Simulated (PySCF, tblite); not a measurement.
# C₁₀H₁₀Fe: changes of charge, part 2 of 2

tblite 0.8.0 and PySCF 2.14.0. Atoms count from 0. Earlier steps stand in the parts before.

### Step 9. Single point (C₁₀H₁₀Fe): TPSSh-D3(BJ)/ma-def2-SVP in dimethylsulfoxide

Geometry: PBE0-D3(BJ)/def2-SVP.

Job settings and geometry (Å):

```
{"job": {"kind": "sp", "xc": "TPSSh", "basis": "ma-def2-SVP", "d3": "d3bj", "grid": 3, "solvent": "dimethylsulfoxide"}, "charge": 0, "multiplicity": 1}
Fe     0.000321     0.001711     0.000374
C      1.211434    -0.000304     1.638148
C      0.376095     1.155187     1.635854
C     -0.980919     0.717968     1.634323
C     -0.984428    -0.707779     1.635260
C      0.370408    -1.151654     1.637345
C      1.212814     0.001082    -1.637397
C      0.374985     1.154611    -1.636754
C     -0.980939     0.714428    -1.636074
C     -0.981281    -0.711200    -1.635850
C      0.374426    -1.152037    -1.636375
H      2.300191    -0.003008     1.619510
H      0.715138     2.189793     1.615236
H     -1.860150     1.359983     1.611914
H     -1.866789    -1.345515     1.613711
H      0.704361    -2.187940     1.618152
H      2.301558     0.000811    -1.617774
H      0.711723     2.189982    -1.616711
H     -1.861608     1.354517    -1.614996
H     -1.862252    -1.350867    -1.614579
H      0.710647    -2.187569    -1.616088
```

Log:

```text
final grid: 260168 points
cycle   1  E = -1650.5235934346  dE = -4.269e-04  |g| = 2.459e-02  |ddm| = 1.645e+00
cycle   2  E = -1650.5227955582  dE =  7.979e-04  |g| = 7.781e-02  |ddm| = 3.722e-01
cycle   3  E = -1650.5232362438  dE = -4.407e-04  |g| = 5.813e-02  |ddm| = 3.271e-01
cycle   4  E = -1650.5237499603  dE = -5.137e-04  |g| = 1.774e-03  |ddm| = 1.600e-01
cycle   5  E = -1650.5237505890  dE = -6.287e-07  |g| = 7.971e-04  |ddm| = 9.018e-03
cycle   6  E = -1650.5237507053  dE = -1.163e-07  |g| = 2.190e-04  |ddm| = 7.344e-03
cycle   7  E = -1650.5237507128  dE = -7.556e-09  |g| = 2.804e-05  |ddm| = 6.989e-04
converged SCF energy = -1650.5237507128
```

Wall time 99 s (1 thread of AMD EPYC 7R43, shared host); peak memory 1.3 GiB.

### Step 10. Single point (C10H10Fe+ (doublet)): TPSSh-D3(BJ)/ma-def2-SVP in dimethylsulfoxide

Geometry: PBE0-D3(BJ)/def2-SVP.

Job settings and geometry (Å):

```
{"job": {"kind": "sp", "xc": "TPSSh", "basis": "ma-def2-SVP", "d3": "d3bj", "grid": 3, "solvent": "dimethylsulfoxide"}, "charge": 1, "multiplicity": 2}
Fe    -0.002085     0.003936    -0.000460
C      1.202683    -0.000421     1.761993
C      0.377742     1.153263     1.717496
C     -0.980490     0.724463     1.655781
C     -0.987033    -0.704961     1.658772
C      0.366789    -1.146090     1.722546
C      1.204666     0.002106    -1.761241
C      0.374618     1.152274    -1.719956
C     -0.981820     0.717790    -1.658545
C     -0.982312    -0.711674    -1.658558
C      0.373589    -1.147170    -1.720175
H      2.292828    -0.005696     1.774695
H      0.725042     2.186384     1.709415
H     -1.856501     1.371453     1.621180
H     -1.868898    -1.344053     1.625808
H      0.704226    -2.182512     1.717501
H      2.294825     0.001558    -1.772900
H      0.717398     2.186924    -1.713183
H     -1.860585     1.361140    -1.625961
H     -1.861540    -1.354379    -1.625515
H      0.715525    -2.182106    -1.712662
```

Log:

```text
final grid: 260168 points
cycle   1  E = -1650.3524343032  dE =  3.167e-04  |g| = 5.263e-02  |ddm| = 1.552e+00
cycle   2  E = -1650.3147154653  dE =  3.772e-02  |g| = 3.500e-01  |ddm| = 7.406e-01
cycle   3  E = -1650.3533681727  dE = -3.865e-02  |g| = 1.181e-02  |ddm| = 5.769e-01
cycle   4  E = -1650.3534368949  dE = -6.872e-05  |g| = 7.607e-04  |ddm| = 4.522e-02
cycle   5  E = -1650.3534371106  dE = -2.157e-07  |g| = 4.366e-04  |ddm| = 3.621e-03
cycle   6  E = -1650.3534372042  dE = -9.358e-08  |g| = 1.311e-04  |ddm| = 3.077e-03
cycle   7  E = -1650.3534372124  dE = -8.170e-09  |g| = 4.262e-05  |ddm| = 5.125e-04
converged SCF energy = -1650.3534372124
```

It took 2.4 min on 1 thread of AMD EPYC 7R43, shared host; peak memory 1.3 GiB.

### Step 11. Single point (C₁₀H₁₀Fe): TPSSh-D3(BJ)/ma-def2-SVP in tetrahydrofuran

Geometry: PBE0-D3(BJ)/def2-SVP.

Job settings and geometry (Å):

```
{"job": {"kind": "sp", "xc": "TPSSh", "basis": "ma-def2-SVP", "d3": "d3bj", "grid": 3, "solvent": "tetrahydrofuran"}, "charge": 0, "multiplicity": 1}
Fe     0.000321     0.001711     0.000374
C      1.211434    -0.000304     1.638148
C      0.376095     1.155187     1.635854
C     -0.980919     0.717968     1.634323
C     -0.984428    -0.707779     1.635260
C      0.370408    -1.151654     1.637345
C      1.212814     0.001082    -1.637397
C      0.374985     1.154611    -1.636754
C     -0.980939     0.714428    -1.636074
C     -0.981281    -0.711200    -1.635850
C      0.374426    -1.152037    -1.636375
H      2.300191    -0.003008     1.619510
H      0.715138     2.189793     1.615236
H     -1.860150     1.359983     1.611914
H     -1.866789    -1.345515     1.613711
H      0.704361    -2.187940     1.618152
H      2.301558     0.000811    -1.617774
H      0.711723     2.189982    -1.616711
H     -1.861608     1.354517    -1.614996
H     -1.862252    -1.350867    -1.614579
H      0.710647    -2.187569    -1.616088
```

Log:

```text
final grid: 260168 points
cycle   1  E = -1650.5224974925  dE = -2.689e-04  |g| = 2.111e-02  |ddm| = 1.340e+00
cycle   2  E = -1650.5217766018  dE =  7.209e-04  |g| = 7.331e-02  |ddm| = 3.113e-01
cycle   3  E = -1650.5222801693  dE = -5.036e-04  |g| = 4.638e-02  |ddm| = 2.883e-01
cycle   4  E = -1650.5226107926  dE = -3.306e-04  |g| = 1.465e-03  |ddm| = 1.323e-01
cycle   5  E = -1650.5226112261  dE = -4.335e-07  |g| = 6.563e-04  |ddm| = 7.249e-03
cycle   6  E = -1650.5226113047  dE = -7.866e-08  |g| = 1.658e-04  |ddm| = 5.074e-03
cycle   7  E = -1650.5226113089  dE = -4.123e-09  |g| = 3.677e-05  |ddm| = 5.876e-04
converged SCF energy = -1650.5226113089
```

Run time: 64 s. Hardware: 1 thread of AMD EPYC 7R43, shared host; peak memory 1.3 GiB.

### Step 12. Single point (C₁₀H₁₀Fe+ (doublet)): TPSSh-D3(BJ)/ma-def2-SVP in tetrahydrofuran

Geometry: PBE0-D3(BJ)/def2-SVP.

Job settings and geometry (Å):

```
{"job": {"kind": "sp", "xc": "TPSSh", "basis": "ma-def2-SVP", "d3": "d3bj", "grid": 3, "solvent": "tetrahydrofuran"}, "charge": 1, "multiplicity": 2}
Fe    -0.002085     0.003936    -0.000460
C      1.202683    -0.000421     1.761993
C      0.377742     1.153263     1.717496
C     -0.980490     0.724463     1.655781
C     -0.987033    -0.704961     1.658772
C      0.366789    -1.146090     1.722546
C      1.204666     0.002106    -1.761241
C      0.374618     1.152274    -1.719956
C     -0.981820     0.717790    -1.658545
C     -0.982312    -0.711674    -1.658558
C      0.373589    -1.147170    -1.720175
H      2.292828    -0.005696     1.774695
H      0.725042     2.186384     1.709415
H     -1.856501     1.371453     1.621180
H     -1.868898    -1.344053     1.625808
H      0.704226    -2.182512     1.717501
H      2.294825     0.001558    -1.772900
H      0.717398     2.186924    -1.713183
H     -1.860585     1.361140    -1.625961
H     -1.861540    -1.354379    -1.625515
H      0.715525    -2.182106    -1.712662
```

Log:

```text
final grid: 260168 points
cycle   1  E = -1650.3437577586  dE =  2.634e-04  |g| = 4.422e-02  |ddm| = 1.294e+00
cycle   2  E = -1650.3171345369  dE =  2.662e-02  |g| = 2.939e-01  |ddm| = 6.120e-01
cycle   3  E = -1650.3444166029  dE = -2.728e-02  |g| = 1.012e-02  |ddm| = 4.945e-01
cycle   4  E = -1650.3444681000  dE = -5.150e-05  |g| = 5.902e-04  |ddm| = 4.040e-02
cycle   5  E = -1650.3444682132  dE = -1.132e-07  |g| = 3.809e-04  |ddm| = 2.765e-03
cycle   6  E = -1650.3444682837  dE = -7.045e-08  |g| = 1.170e-04  |ddm| = 2.071e-03
cycle   7  E = -1650.3444682902  dE = -6.595e-09  |g| = 3.580e-05  |ddm| = 4.614e-04
converged SCF energy = -1650.3444682902
```

Run time: 1.7 min. Hardware: 1 thread of AMD EPYC 7R43, shared host; peak memory 1.3 GiB.

### Step 13. Single point (C10H10Fe): TPSSh-D3(BJ)/ma-def2-SVP in water

Geometry: PBE0-D3(BJ)/def2-SVP.

Job settings and geometry (Å):

```
{"job": {"kind": "sp", "xc": "TPSSh", "basis": "ma-def2-SVP", "d3": "d3bj", "grid": 3, "solvent": "water"}, "charge": 0, "multiplicity": 1}
Fe     0.000321     0.001711     0.000374
C      1.211434    -0.000304     1.638148
C      0.376095     1.155187     1.635854
C     -0.980919     0.717968     1.634323
C     -0.984428    -0.707779     1.635260
C      0.370408    -1.151654     1.637345
C      1.212814     0.001082    -1.637397
C      0.374985     1.154611    -1.636754
C     -0.980939     0.714428    -1.636074
C     -0.981281    -0.711200    -1.635850
C      0.374426    -1.152037    -1.636375
H      2.300191    -0.003008     1.619510
H      0.715138     2.189793     1.615236
H     -1.860150     1.359983     1.611914
H     -1.866789    -1.345515     1.613711
H      0.704361    -2.187940     1.618152
H      2.301558     0.000811    -1.617774
H      0.711723     2.189982    -1.616711
H     -1.861608     1.354517    -1.614996
H     -1.862252    -1.350867    -1.614579
H      0.710647    -2.187569    -1.616088
```

Log:

```text
final grid: 260168 points
cycle   1  E = -1650.5236857562  dE = -4.419e-04  |g| = 2.487e-02  |ddm| = 1.670e+00
cycle   2  E = -1650.5228856188  dE =  8.001e-04  |g| = 7.799e-02  |ddm| = 3.774e-01
cycle   3  E = -1650.5233149389  dE = -4.293e-04  |g| = 5.914e-02  |ddm| = 3.299e-01
cycle   4  E = -1650.5238460348  dE = -5.311e-04  |g| = 1.799e-03  |ddm| = 1.623e-01
cycle   5  E = -1650.5238466806  dE = -6.458e-07  |g| = 8.091e-04  |ddm| = 9.195e-03
cycle   6  E = -1650.5238468005  dE = -1.199e-07  |g| = 2.238e-04  |ddm| = 7.572e-03
cycle   7  E = -1650.5238468084  dE = -7.891e-09  |g| = 2.738e-05  |ddm| = 7.066e-04
converged SCF energy = -1650.5238468084
```

It took 63 s on 1 thread of AMD EPYC 7R43, shared host; peak memory 1.3 GiB.

### Step 14. Single point (C₁₀H₁₀Fe+ (doublet)): TPSSh-D3(BJ)/ma-def2-SVP in water

Geometry: PBE0-D3(BJ)/def2-SVP.

Job settings and geometry (Å):

```
{"job": {"kind": "sp", "xc": "TPSSh", "basis": "ma-def2-SVP", "d3": "d3bj", "grid": 3, "solvent": "water"}, "charge": 1, "multiplicity": 2}
Fe    -0.002085     0.003936    -0.000460
C      1.202683    -0.000421     1.761993
C      0.377742     1.153263     1.717496
C     -0.980490     0.724463     1.655781
C     -0.987033    -0.704961     1.658772
C      0.366789    -1.146090     1.722546
C      1.204666     0.002106    -1.761241
C      0.374618     1.152274    -1.719956
C     -0.981820     0.717790    -1.658545
C     -0.982312    -0.711674    -1.658558
C      0.373589    -1.147170    -1.720175
H      2.292828    -0.005696     1.774695
H      0.725042     2.186384     1.709415
H     -1.856501     1.371453     1.621180
H     -1.868898    -1.344053     1.625808
H      0.704226    -2.182512     1.717501
H      2.294825     0.001558    -1.772900
H      0.717398     2.186924    -1.713183
H     -1.860585     1.361140    -1.625961
H     -1.861540    -1.354379    -1.625515
H      0.715525    -2.182106    -1.712662
```

Log:

```text
final grid: 260168 points
cycle   1  E = -1650.3530927389  dE =  3.196e-04  |g| = 5.331e-02  |ddm| = 1.573e+00
cycle   2  E = -1650.3144081843  dE =  3.868e-02  |g| = 3.545e-01  |ddm| = 7.514e-01
cycle   3  E = -1650.3540506054  dE = -3.964e-02  |g| = 1.194e-02  |ddm| = 5.833e-01
cycle   4  E = -1650.3541207338  dE = -7.013e-05  |g| = 7.788e-04  |ddm| = 4.557e-02
cycle   5  E = -1650.3541209622  dE = -2.283e-07  |g| = 4.426e-04  |ddm| = 3.725e-03
cycle   6  E = -1650.3541210586  dE = -9.642e-08  |g| = 1.313e-04  |ddm| = 3.191e-03
cycle   7  E = -1650.3541210667  dE = -8.155e-09  |g| = 4.325e-05  |ddm| = 5.153e-04
converged SCF energy = -1650.3541210667
```

Wall time 2 min (1 thread of AMD EPYC 7R43, shared host); peak memory 1.3 GiB.

### Step 15. Changes of charge: TPSSh-D3(BJ)/ma-def2-SVP

This step combines the energies above: geometries from PBE0-D3(BJ)/def2-SVP, zero-point and thermal terms from GFN2-xTB.

Job settings and geometry (Å):

```
{"job": {"kind": "rx", "dirs": [1], "deep": 6, "no_vertical": 1, "level": {"xc": "TPSSh", "basis": "ma-def2-SVP", "d3": "d3bj", "grid": 3, "solvents": ["dimethylsulfoxide", "tetrahydrofuran", "water"]}}, "charge": 0, "multiplicity": 1}
Fe     0.000321     0.001711     0.000374
C      1.211434    -0.000304     1.638148
C      0.376095     1.155187     1.635854
C     -0.980919     0.717968     1.634323
C     -0.984428    -0.707779     1.635260
C      0.370408    -1.151654     1.637345
C      1.212814     0.001082    -1.637397
C      0.374985     1.154611    -1.636754
C     -0.980939     0.714428    -1.636074
C     -0.981281    -0.711200    -1.635850
C      0.374426    -1.152037    -1.636375
H      2.300191    -0.003008     1.619510
H      0.715138     2.189793     1.615236
H     -1.860150     1.359983     1.611914
H     -1.866789    -1.345515     1.613711
H      0.704361    -2.187940     1.618152
H      2.301558     0.000811    -1.617774
H      0.711723     2.189982    -1.616711
H     -1.861608     1.354517    -1.614996
H     -1.862252    -1.350867    -1.614579
H      0.710647    -2.187569    -1.616088
```

Output (the driver's rows laid out field by field):

```text
ionisation and electron attachment, TPSSh-D3(BJ)/ma-def2-SVP // PBE0-D3(BJ)/def2-SVP

row 1
  change                  oxidation
  charge                  1
  multiplicity            2
  formula                 C10H10Fe
  kept                    yes
  pieces                  1
  point_group             C2v
  adiabatic_electronic_ev 6.5458
  adiabatic_ev            6.5283
  free_energy_ev          6.4466
  s2                      0.778
  bonds_moved             0 1 2.037 2.135; 0 6 2.038 2.135; 0 5 2.036 2.104; 0 10 2.037 2.103
  spin_on                 0 Fe 1.18
  charge_moved            0 Fe 0.247
  vertical_back_ev        6.384
  relaxation_parent_ev    0.1618
  solution                solvent dimethylsulfoxide, absolute_potential_v 4.5353, solvation_parent_kj -15.18, solvation_ion_kj -199.6; solvent tetrahydrofuran, absolute_potential_v 4.7483, solvation_parent_kj -12.19, solvation_ion_kj -176.05; solvent water, absolute_potential_v 4.5193, solvation_parent_kj -15.43, solvation_ion_kj -201.39
```

Run time: 37 min. Hardware: 1 thread of AMD EPYC 7R43, shared host; peak memory 1.3 GiB.

### Step 16. What came out

What follows sums up all 2 parts.

| quantity | value |
| --- | --- |
| strongest single infrared mode (GFN2-xTB) | 3119 cm⁻¹, 133 km/mol |
| zero-point energy (GFN2-xTB) | 100.5 kcal/mol |

In words: No mode is imaginary among the 57: a minimum at this level. GFN2-xTB is a fitted tight-binding method: band positions and strengths are rough. Its intensities can rank the bands wrongly.
